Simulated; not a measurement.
# Ga2C: a trial structure relaxed, part 3 of 3

Aim: relax Ga2C from this start, YCd2 type (P-3m1, No. 164), and see where it ends.

DFT PBE, scalar-relativistic, plane waves, PAW. Earlier steps stand in the parts before.

### Step 4. Relaxing cell and atoms

File input.yaml:

```yaml
crystal:
  lattice:
    - [3.2142752674, 0.0, 0.0]
    - [-1.6071376337, 2.7836440364, 0.0]
    - [0.0, 0.0, 4.4775267835]
  atoms:
    - { symbol: Ga, position: [0.3333333333, 0.6666666667, 0.2431135531] }
    - { symbol: Ga, position: [0.6666666667, 0.3333333333, 0.7568864469] }
    - { symbol: C, position: [0.0, 0.0, 0.0] }
basis:
  ecutwfc: 420
kpoints:
  mp_grid: { grid: [18, 18, 10] }
hamiltonian:
  xc: pbe
scf:
  occupations: { method: gaussian, width: 0.1 }
output:
  forces: true
  stress: true
  eigenvalues: true
relax:
  adjacent_minimum: "off"
  f_tol: 0.01
  max_steps: 80
  cell: { stress_tol: 0.05 }
```

On the command line:

```
$ dft run input.yaml --threads 1 --pin off --max-ram 2560MiB --backend cpu --events-out ev --progress --plain --runs-dir out
```

Log:

```text
Warning: RAYON_NUM_THREADS=1 ignored (pool sized by the plan → 1); use --threads N
Engine: dft, aarch64-unknown-linux-gnu
Pseudopotentials: kind: paw
Pseudopotential: Ga, paw, valence charge 13, recommended cutoff 420 eV (normal), Ga.paw
Pseudopotential: C, paw, valence charge 4, recommended cutoff 420 eV (normal), C.paw
Functional definition: PBE
  parameter kappa = 0.804
  parameter beta = 0.06672455060314922
  exchange = pbe_x(kappa = kappa, mu = beta*pi^2/3)
  correlation = pbe_c(beta = beta)
Crystal: 3 atoms, lattice volume = 40.062 Å³
Basis set: ecut = 420 eV, 783 PW (Γ), exchange–correlation on 48×48×60 points (8 copies of the dense FFT grid, shifted against one another)
Bands: 19, of which v1, the nominal top of the filled ones, is band 15 counted from 1 (14 counted from 0)
Symmetry: 12 space group operations
Space group: P-3m1 (ITA 164), of the structure as read, at distance tolerance 3.4e-5 Å
k-points: 330 of 3240
Non-local potential: Ga, projectors of the file, l = 0: 2, l = 1: 2, l = 2: 3, l = 3: 1
Non-local potential: C, projectors of the file, l = 0: 2, l = 1: 2, l = 2: 1
PAW form: soft (Blöchl's): semilocal exchange-correlation on the pseudo side does not see the compensation charge
PAW one-centre angular grid: Ga, 590 points (default); XC on 64 Gauss nodes
PAW one-centre angular grid: C, 110 points (default); XC on 64 Gauss nodes
Initial density: superposition of atomic densities (neutral atoms: chi_scale 0, normalization atom), corrected by the library's trained network
Initial wavefunctions: pseudopotential atomic-orbital guess
Functional: x = pbe(κ = 0.804, μ = 0.2195149727645171), c = pbe(β = 0.06672455060314922)
SCF iter   1: F=—  HF=-7815.149435 eV  |F-HF|=—  |Δ(HF+E_count)|=         —  Δρ=3.34e-3  dr2=8.31e-3  ethr=1.77e-3  ⟨swp⟩=4.6  Hψ=26422  notcnv=0
preconditioner: auto → none  [metal: Δε(μ)=0.023 eV  Ē_g=16.118 eV  σ=0.100 eV  W_gap=0.13  n_scr=8 (ndim 8)  ℏωp=32.1 eV  f_vac=0.000  D(μ)=0.48/eV (n_scr^D=2)  sad-step TF]
SCF iter   2: F=—  HF=-7815.148400 eV  |F-HF|=—  |Δ(HF+E_count)|=   1.03e-3  Δρ=2.23e-3  dr2=4.86e-3  ethr=2.77e-5  ⟨swp⟩=1.1  Hψ=8931  notcnv=0
SCF iter   3: F=—  HF=-7815.147222 eV  |F-HF|=—  |Δ(HF+E_count)|=   1.18e-3  Δρ=8.42e-4  dr2=1.38e-4  ethr=1.62e-5  ⟨swp⟩=3.0  Hψ=11239  notcnv=0
SCF iter   4: F=—  HF=-7815.147107 eV  |F-HF|=—  |Δ(HF+E_count)|=   1.15e-4  Δρ=2.64e-4  dr2=1.45e-5  ethr=4.62e-7  ⟨swp⟩=2.0  Hψ=11200  notcnv=0
SCF iter   5: F=—  HF=-7815.147120 eV  |F-HF|=—  |Δ(HF+E_count)|=   1.30e-5  Δρ=4.42e-5  dr2=1.59e-6  ethr=4.83e-8  ⟨swp⟩=2.0  Hψ=11210  notcnv=0
SCF iter   6: F=-7815.147120 eV  HF=-7815.147120 eV  |F-HF|=1.25e-8  |Δ(HF+E_count)|=   2.47e-7  Δρ=7.79e-6  dr2=1.29e-8  ethr=3.33e-10  ⟨swp⟩=3.1  Hψ=25801  notcnv=0
SCF 1 converged in 6 iterations: F = -7815.147120 eV  dr2 = 1.29e-8
relax step   1: F+E_penalty+E_count = -7815.14712008 eV  Δ(F+E_penalty+E_count) = +0.000e0 eV  max|allowed force component| = 1.012e-1 eV/Å  Δτ_max = 0.0000 Å  P = +0.476 GPa  Ω = 40.062 Å³  (6 SCF iters, dr2 threshold 1.00e-7 eV, accepted)
Crystal: 3 atoms, lattice volume = 39.571 Å³
Initial density: handed on by an earlier stage of this run
Initial wavefunctions: those handed on with the density
iter 1 solved again at ethr=5.01e-6 eV; its pass at ethr=3.10e-3 eV (dr2=1.50e-3 eV) is discarded
SCF iter   1: F=—  HF=-7815.150677 eV  |F-HF|=—  |Δ(HF+E_count)|=         —  Δρ=2.47e-3  dr2=1.50e-3  ethr=5.01e-6  ⟨swp⟩=1.3  Hψ=40928  notcnv=0
preconditioner: auto → none  [metal: Δε(μ)=0.024 eV  Ē_g=16.147 eV  σ=0.100 eV  W_gap=0.14  n_scr=8 (ndim 8)  ℏωp=32.3 eV  f_vac=0.000  D(μ)=0.39/eV (n_scr^D=0)]
SCF iter   2: F=—  HF=-7815.150456 eV  |F-HF|=—  |Δ(HF+E_count)|=   2.21e-4  Δρ=1.04e-3  dr2=1.46e-4  ethr=5.01e-6  ⟨swp⟩=3.0  Hψ=11235  notcnv=0
SCF iter   3: F=—  HF=-7815.150505 eV  |F-HF|=—  |Δ(HF+E_count)|=   4.94e-5  Δρ=3.21e-4  dr2=1.55e-5  ethr=4.85e-7  ⟨swp⟩=2.9  Hψ=11267  notcnv=0
SCF iter   4: F=—  HF=-7815.150512 eV  |F-HF|=—  |Δ(HF+E_count)|=   6.84e-6  Δρ=6.00e-5  dr2=6.20e-7  ethr=5.18e-8  ⟨swp⟩=2.0  Hψ=11199  notcnv=0
iter 5 did not close the SCF: its close was put off for the readings that it lacked (scf_convergence_deferred on its scf_iter line)
SCF iter   5: F=-7815.150512 eV  HF=-7815.150512 eV  |F-HF|=4.04e-8  |Δ(HF+E_count)|=   1.23e-7  Δρ=2.33e-5  dr2=9.33e-8  ethr=2.07e-9  ⟨swp⟩=2.0  Hψ=11209  notcnv=0
SCF iter   6: F=-7815.150512 eV  HF=-7815.150512 eV  |F-HF|=6.20e-10  |Δ(HF+E_count)|=   6.40e-8  Δρ=2.96e-6  dr2=1.53e-9  ethr=3.11e-10  ⟨swp⟩=2.8  Hψ=24352  notcnv=0
SCF 2 converged in 6 iterations: F = -7815.150512 eV  dr2 = 1.53e-9
relax step   2: F+E_penalty+E_count = -7815.15051216 eV  Δ(F+E_penalty+E_count) = -3.392e-3 eV  max|allowed force component| = 5.586e-2 eV/Å  Δτ_max = 0.0167 Å  P = +0.656 GPa  Ω = 39.571 Å³  energy of the carried Pulay correction = +6.145e-4 eV  (6 SCF iters, dr2 threshold 3.00e-7 eV, accepted)
Crystal: 3 atoms, lattice volume = 39.853 Å³
iter 1 solved again at ethr=6.58e-7 eV; its pass at ethr=3.10e-3 eV (dr2=1.98e-4 eV) is discarded
SCF iter   1: F=—  HF=-7815.154901 eV  |F-HF|=—  |Δ(HF+E_count)|=         —  Δρ=9.54e-4  dr2=2.12e-4  ethr=6.58e-7  ⟨swp⟩=2.2  Hψ=38619  notcnv=0
preconditioner: auto → none  [metal: Δε(μ)=0.021 eV  Ē_g=16.127 eV  σ=0.100 eV  W_gap=0.12  n_scr=8 (ndim 8)  ℏωp=32.2 eV  f_vac=0.000  D(μ)=0.42/eV (n_scr^D=0)]
SCF iter   2: F=—  HF=-7815.154882 eV  |F-HF|=—  |Δ(HF+E_count)|=   1.89e-5  Δρ=4.17e-4  dr2=2.40e-5  ethr=6.58e-7  ⟨swp⟩=3.0  Hψ=11248  notcnv=0
SCF iter   3: F=—  HF=-7815.154888 eV  |F-HF|=—  |Δ(HF+E_count)|=   6.25e-6  Δρ=1.39e-4  dr2=2.94e-6  ethr=8.01e-8  ⟨swp⟩=3.0  Hψ=11420  notcnv=0
iter 4 did not close the SCF: its close was put off for the readings that it lacked (scf_convergence_deferred on its scf_iter line)
SCF iter   4: F=-7815.154889 eV  HF=-7815.154889 eV  |F-HF|=7.23e-8  |Δ(HF+E_count)|=   1.23e-6  Δρ=2.78e-5  dr2=1.49e-7  ethr=9.81e-9  ⟨swp⟩=2.0  Hψ=11166  notcnv=0
iter 5 did not close the SCF: its close was put off for the readings that it lacked (scf_convergence_deferred on its scf_iter line)
SCF iter   5: F=-7815.154890 eV  HF=-7815.154890 eV  |F-HF|=1.50e-9  |Δ(HF+E_count)|=   3.21e-8  Δρ=9.51e-6  dr2=1.59e-8  ethr=4.97e-10  ⟨swp⟩=2.0  Hψ=11200  notcnv=0
SCF iter   6: F=-7815.154890 eV  HF=-7815.154890 eV  |F-HF|=3.10e-10  |Δ(HF+E_count)|=   8.13e-9  Δρ=1.99e-6  dr2=7.71e-10  ethr=5.31e-11  ⟨swp⟩=1.5  Hψ=19397  notcnv=0
SCF 3 converged in 6 iterations: F = -7815.154890 eV  dr2 = 7.71e-10
relax step   3: F+E_penalty+E_count = -7815.15488952 eV  Δ(F+E_penalty+E_count) = -4.377e-3 eV  max|allowed force component| = 3.495e-2 eV/Å  Δτ_max = 0.0056 Å  P = +0.269 GPa  Ω = 39.853 Å³  energy of the carried Pulay correction = +2.610e-4 eV  (6 SCF iters, dr2 threshold 3.00e-7 eV, accepted)
Crystal: 3 atoms, lattice volume = 39.874 Å³
iter 1 solved again at ethr=8.93e-8 eV; its pass at ethr=3.10e-3 eV (dr2=2.68e-5 eV) is discarded
SCF iter   1: F=—  HF=-7815.154943 eV  |F-HF|=—  |Δ(HF+E_count)|=         —  Δρ=2.34e-4  dr2=2.78e-5  ethr=8.93e-8  ⟨swp⟩=2.5  Hψ=33783  notcnv=0
preconditioner: auto → none  [metal: Δε(μ)=0.017 eV  Ē_g=16.118 eV  σ=0.100 eV  W_gap=0.10  n_scr=8 (ndim 8)  ℏωp=32.2 eV  f_vac=0.000  D(μ)=0.43/eV (n_scr^D=0)]
SCF iter   2: F=—  HF=-7815.154950 eV  |F-HF|=—  |Δ(HF+E_count)|=   7.15e-6  Δρ=7.51e-5  dr2=1.81e-6  ethr=8.93e-8  ⟨swp⟩=2.0  Hψ=7083  notcnv=0
iter 3 did not close the SCF: its close was put off for the readings that it lacked (scf_convergence_deferred on its scf_iter line)
SCF iter   3: F=-7815.154950 eV  HF=-7815.154950 eV  |F-HF|=2.75e-8  |Δ(HF+E_count)|=   3.06e-7  Δρ=1.81e-5  dr2=7.39e-8  ethr=6.03e-9  ⟨swp⟩=2.0  Hψ=7777  notcnv=0
iter 4 did not close the SCF: its close was put off for the readings that it lacked (scf_convergence_deferred on its scf_iter line)
SCF iter   4: F=-7815.154950 eV  HF=-7815.154950 eV  |F-HF|=1.22e-9  |Δ(HF+E_count)|=   3.98e-9  Δρ=4.33e-6  dr2=2.63e-9  ethr=2.46e-10  ⟨swp⟩=2.0  Hψ=11220  notcnv=0
iter 5 did not close the SCF: its close was put off for the readings that it lacked (scf_convergence_deferred on its scf_iter line)
SCF iter   5: F=-7815.154950 eV  HF=-7815.154950 eV  |F-HF|=5.59e-10  |Δ(HF+E_count)|=   2.60e-9  Δρ=1.83e-6  dr2=5.80e-10  ethr=8.75e-12  ⟨swp⟩=2.0  Hψ=11221  notcnv=0
SCF iter   6: F=-7815.154950 eV  HF=-7815.154950 eV  |F-HF|=1.36e-11  |Δ(HF+E_count)|=  7.00e-11  Δρ=3.20e-7  dr2=1.75e-11  ethr=1.93e-12  ⟨swp⟩=1.2  Hψ=18705  notcnv=0
SCF 4 converged in 6 iterations: F = -7815.154950 eV  dr2 = 1.75e-11
relax step   4: F+E_penalty+E_count = -7815.15494962 eV  Δ(F+E_penalty+E_count) = -6.010e-5 eV  max|allowed force component| = 1.840e-2 eV/Å  Δτ_max = 0.0010 Å  P = +0.155 GPa  Ω = 39.874 Å³  energy of the carried Pulay correction = +2.347e-4 eV  (6 SCF iters, dr2 threshold 2.39e-7 eV, accepted)
Crystal: 3 atoms, lattice volume = 39.913 Å³
iter 1 solved again at ethr=1.32e-7 eV; its pass at ethr=3.10e-3 eV (dr2=3.96e-5 eV) is discarded
SCF iter   1: F=—  HF=-7815.154931 eV  |F-HF|=—  |Δ(HF+E_count)|=         —  Δρ=2.68e-4  dr2=4.07e-5  ethr=1.32e-7  ⟨swp⟩=2.0  Hψ=31273  notcnv=0
preconditioner: auto → none  [metal: Δε(μ)=0.017 eV  Ē_g=16.112 eV  σ=0.100 eV  W_gap=0.09  n_scr=8 (ndim 8)  ℏωp=32.2 eV  f_vac=0.000  D(μ)=0.44/eV (n_scr^D=0)]
SCF iter   2: F=—  HF=-7815.154936 eV  |F-HF|=—  |Δ(HF+E_count)|=   4.41e-6  Δρ=8.37e-5  dr2=2.78e-6  ethr=1.32e-7  ⟨swp⟩=2.0  Hψ=7062  notcnv=0
SCF iter   3: F=—  HF=-7815.154935 eV  |F-HF|=—  |Δ(HF+E_count)|=   4.92e-7  Δρ=1.73e-5  dr2=6.86e-8  ethr=9.25e-9  ⟨swp⟩=2.0  Hψ=7762  notcnv=0
iter 4 did not close the SCF: its close was put off for the readings that it lacked (scf_convergence_deferred on its scf_iter line)
SCF iter   4: F=-7815.154935 eV  HF=-7815.154935 eV  |F-HF|=2.09e-9  |Δ(HF+E_count)|=   6.66e-9  Δρ=4.86e-6  dr2=3.60e-9  ethr=2.29e-10  ⟨swp⟩=2.0  Hψ=11204  notcnv=0
iter 5 did not close the SCF: its close was put off for the readings that it lacked (scf_convergence_deferred on its scf_iter line)
SCF iter   5: F=-7815.154935 eV  HF=-7815.154935 eV  |F-HF|=1.00e-9  |Δ(HF+E_count)|=   3.52e-9  Δρ=1.98e-6  dr2=6.69e-10  ethr=1.20e-11  ⟨swp⟩=2.0  Hψ=11221  notcnv=0
SCF iter   6: F=-7815.154935 eV  HF=-7815.154935 eV  |F-HF|=3.46e-11  |Δ(HF+E_count)|=  2.98e-10  Δρ=2.67e-7  dr2=2.27e-11  ethr=2.23e-12  ⟨swp⟩=1.5  Hψ=19220  notcnv=0
SCF 5 converged in 6 iterations: F = -7815.154935 eV  dr2 = 2.27e-11
relax step   5: F+E_penalty+E_count = -7815.15493512 eV  Δ(F+E_penalty+E_count) = +1.451e-5 eV  max|allowed force component| = 2.820e-4 eV/Å  Δτ_max = 0.0008 Å  P = +0.002 GPa  Ω = 39.913 Å³  energy of the carried Pulay correction = +1.855e-4 eV  (6 SCF iters, dr2 threshold 6.64e-8 eV, accepted)
Initial wavefunctions: pseudopotential atomic-orbital guess (no wavefunctions were taken with the density)
iter 1 solved again at ethr=1.27e-8 eV; its pass at ethr=3.10e-3 eV (dr2=3.81e-6 eV) is discarded
SCF iter   1: F=—  HF=-7815.154649 eV  |F-HF|=—  |Δ(HF+E_count)|=         —  Δρ=2.56e-4  dr2=5.89e-7  ethr=1.27e-8  ⟨swp⟩=3.1  Hψ=43827  notcnv=0
preconditioner: auto → none  [metal: Δε(μ)=0.017 eV  Ē_g=16.111 eV  σ=0.100 eV  W_gap=0.09  n_scr=8 (ndim 8)  ℏωp=32.2 eV  f_vac=0.000  D(μ)=0.44/eV (n_scr^D=0)]
SCF iter   2: F=—  HF=-7815.154779 eV  |F-HF|=—  |Δ(HF+E_count)|=   1.30e-4  Δρ=1.28e-4  dr2=1.53e-7  ethr=1.96e-9  ⟨swp⟩=1.5  Hψ=6494  notcnv=0
SCF iter   3: F=—  HF=-7815.154819 eV  |F-HF|=—  |Δ(HF+E_count)|=   3.94e-5  Δρ=7.16e-6  dr2=7.48e-9  ethr=5.09e-10  ⟨swp⟩=2.9  Hψ=11658  notcnv=0
SCF iter   4: F=—  HF=-7815.154819 eV  |F-HF|=—  |Δ(HF+E_count)|=   3.82e-8  Δρ=7.65e-7  dr2=6.24e-11  ethr=2.49e-11  ⟨swp⟩=2.0  Hψ=11144  notcnv=0
iter 5 did not close the SCF: its close was put off for the readings that it lacked (scf_convergence_deferred on its scf_iter line)
SCF iter   5: F=-7815.154819 eV  HF=-7815.154819 eV  |F-HF|=3.27e-11  |Δ(HF+E_count)|=  6.00e-10  Δρ=2.09e-7  dr2=3.69e-12  ethr=1.00e-12  ⟨swp⟩=1.0  Hψ=6314  notcnv=0
SCF iter   6: F=-7815.154819 eV  HF=-7815.154819 eV  |F-HF|=9.09e-13  |Δ(HF+E_count)|=  3.18e-11  Δρ=4.10e-8  dr2=5.06e-13  ethr=1.00e-12  ⟨swp⟩=4.0  Hψ=25575  notcnv=0
SCF 6 converged in 6 iterations: F = -7815.154819 eV  dr2 = 5.06e-13
relax step   6: F+E_penalty+E_count = -7815.15481872 eV  Δ(F+E_penalty+E_count) = +1.164e-4 eV  max|allowed force component| = 2.831e-4 eV/Å  Δτ_max = 0.0000 Å  P = -0.004 GPa  Ω = 39.913 Å³  stress off target by 2.57e-2 GPa  SCF on the basis re-selected at this cell (its energy is not comparable with the rows above)  (6 SCF iters)
basis re-selected at this cell: Δ(F+E_penalty+E_count) = +1.164e-4 eV, ΔP = -0.006 GPa vs the last step (what re-selecting the basis moved, of the pressure what is left beyond the Pulay correction that the steps carried, after the strain that the cell walked since its last selection, with what the two solves' SCF thresholds leave and, on support functions, any second-order correction that the steps lacked; it is no measure of the basis error at this ecutwfc). This SCF's stress stands 2.57e-2 GPa from its target on what of the cell is left free (relax.cell.stress_tol is 5.00e-2 GPa) and its largest allowed force component is 2.83e-4 eV/Å (relax.f_tol is 1.00e-2 eV/Å): within both
SCF converged after 6 iterations
Free energy (F): -7815.154819 eV
Harris-Foulkes:  -7815.154819 eV  (|F-HF|=9.09e-13)
Internal energy: -7815.152626 eV  (E = F + TS)
E sigma→0 (E₀):  -7815.153722 eV
Entropy (-TS):   -0.002193 eV (-0.731 meV/atom)
Fermi energy:    10.914745 eV
--- Per-component energies (eV) ---
  E_band       = -18.497688
  E_kinetic    = 317.978274
  E_local      = -3558.436355  (includes V_loc(G=0)·N_el)
  E_nonlocal   = 877.862108
  E_hartree    = 1675.206852
  E_xc         = -185.543409
  E_vxc        = -174.794263  (∫ρ·V_xc dr)
  E_paw        = -4078.163773  (= ΣΔE_a)
  E_vpaw       = -831.520925  (= ΣTr[D̂ρ^β])
  E_aug_tail   = -0.000233  (compensation charges beyond the density's cutoff)
  E_ewald      = -2864.056090
  E_smearing   = -0.002193  (= −TS)
  E_closure    = -0.000000  (closes the sum)
  Σ components = -7815.154819   (vs F -7815.154819, Δ=0.00e0)
--- Forces (eV/Å), atoms counted from 1 ---
  atom   1  Ga     0.00000000     0.00000000     0.00028310
  atom   2  Ga     0.00000000     0.00000000    -0.00028310
  atom   3  C      0.00000000     0.00000000     0.00000000
  max |Σ_I F_I| component: 5.42e-20 eV/Å
--- Stress (GPa, compression-positive) ---
        0.007239      -0.000000       0.000000
        0.000000       0.007239      -0.000000
        0.000000      -0.000000      -0.025695
  P = ⅓ Tr σ = -0.0037 GPa (-0.037 kbar)
--- Band table (eV; the first three rows and the last of 330) ---
  k-point 0: bands = ["-3.8669", "-3.7782", "-3.7782", "-3.7565", "-3.7565", "-3.6724", "-3.6724", "-3.6605", "-3.5375", "-3.5375", "-3.2255", "5.5664", "5.5941", "10.8633", "10.8633", "15.2741", "17.0142", "17.0142", "17.7877"]
  k-point 1: bands = ["-3.8629", "-3.8025", "-3.8025", "-3.7302", "-3.7302", "-3.6777", "-3.6777", "-3.6654", "-3.5342", "-3.5342", "-3.1798", "4.3545", "6.9257", "10.8662", "10.8662", "15.2332", "17.0878", "17.0878", "17.7232"]
  k-point 2: bands = ["-3.8503", "-3.8279", "-3.8279", "-3.7196", "-3.7196", "-3.6800", "-3.6683", "-3.6683", "-3.5288", "-3.5288", "-3.0528", "3.2887", "8.3470", "10.8739", "10.8739", "15.0639", "17.3022", "17.3022", "17.5919"]
  k-point 329: bands = ["-4.1174", "-3.8426", "-3.8426", "-3.6970", "-3.6554", "-3.6528", "-3.6441", "-3.6441", "-3.5563", "-3.5563", "1.5279", "4.7615", "4.7615", "7.3902", "8.3010", "8.3010", "17.0883", "18.6233", "18.6233"]
--- Relaxed structure (5 steps of the walk, 5 accepted, 1 SCFs on fresh bases) ---
  F+E_penalty+E_count = -7815.15481872 eV   max|allowed force component| = 2.831e-4 eV/Å   (the final SCF, on the basis selected at the relaxed cell)
  cell:  # Å, volume = 39.9134 Å³
    - [3.2325560129131214, -8.201555349036949e-33, -3.817166299191754e-18]
    - [-1.6162780064565607, 2.7994756263389013, 1.90858314959588e-18]
    - [-5.317361743973405e-18, 4.8697467135940735e-33, 4.410583584451343]
  atoms:
    - { symbol: Ga, position: [0.3333333333333333, 0.6666666666666666, 0.24597572687094077] }
    - { symbol: Ga, position: [0.6666666666666666, 0.3333333333333333, 0.7540242731290592] }
    - { symbol: C, position: [2.7970001836731524e-35, 5.261122504939054e-35, -1.1591269220898192e-69] }
```

Wall time 89 s (1 thread of Arm Neoverse V1, shared host); peak memory 0.5 GiB.

Step by step:

| step | energy from step 1 (eV/cell) | largest force component (eV/Å) | pressure (GPa) | volume (Å³) |
| --- | --- | --- | --- | --- |
| 1 | 0.0000 | 0.1012 | 0.48 | 40.06 |
| 2 | -0.0034 | 0.0559 | 0.66 | 39.57 |
| 3 | -0.0078 | 0.0349 | 0.27 | 39.85 |
| 4 | -0.0078 | 0.0184 | 0.16 | 39.87 |
| 5 | -0.0078 | 0.0003 | 0.00 | 39.91 |
| 6 | -0.0077 | 0.0003 | 0.00 | 39.91 |

Step 1 is the start. Step 6 repeats the geometry before it on a plane-wave basis chosen anew for that cell, so its energy need not be comparable with the rows above.

|  | before | after | change |
| --- | --- | --- | --- |
| a (Å) | 3.214 | 3.233 | +0.6 % |
| b (Å) | 3.214 | 3.233 | +0.6 % |
| c (Å) | 4.478 | 4.411 | -1.5 % |
| volume (Å³/atom) | 13.35 | 13.30 | -0.4 % |
| shortest distance (Å) | 2.151 | 2.159 | +0.3 % |
| space group (0.01 Å) | P-3m1 | P-3m1 | same |

The run keeps the 12 symmetry operations of the start, so it could not have lowered the symmetry.

### Step 5. Results

The summary covers parts 1 to 3. Changes of volume or cell count from the first structure of part 1.

Formation energies count from the elements, computed with the same settings in runs not shown here.

```
                          quantity                                                                       value
                              cell  a = 3.233 Å, b = 3.233 Å, c = 4.411 Å, α = 90.00°, β = 90.00°, γ = 120.00°
                       space group                                                             P-3m1 (No. 164)
                            volume                                                               13.30 Å³/atom
                   gap on the mesh                                                                none (metal)
formation energy from the elements                                                              +0.610 eV/atom
```

What this shows: The space group stayed P-3m1, and from the first guess the volume went from 13.83 to 13.30 Å³/atom. The formation energy of +0.61 eV/atom is positive, so the elements lie lower than this structure; another structure of the compound can lie lower.
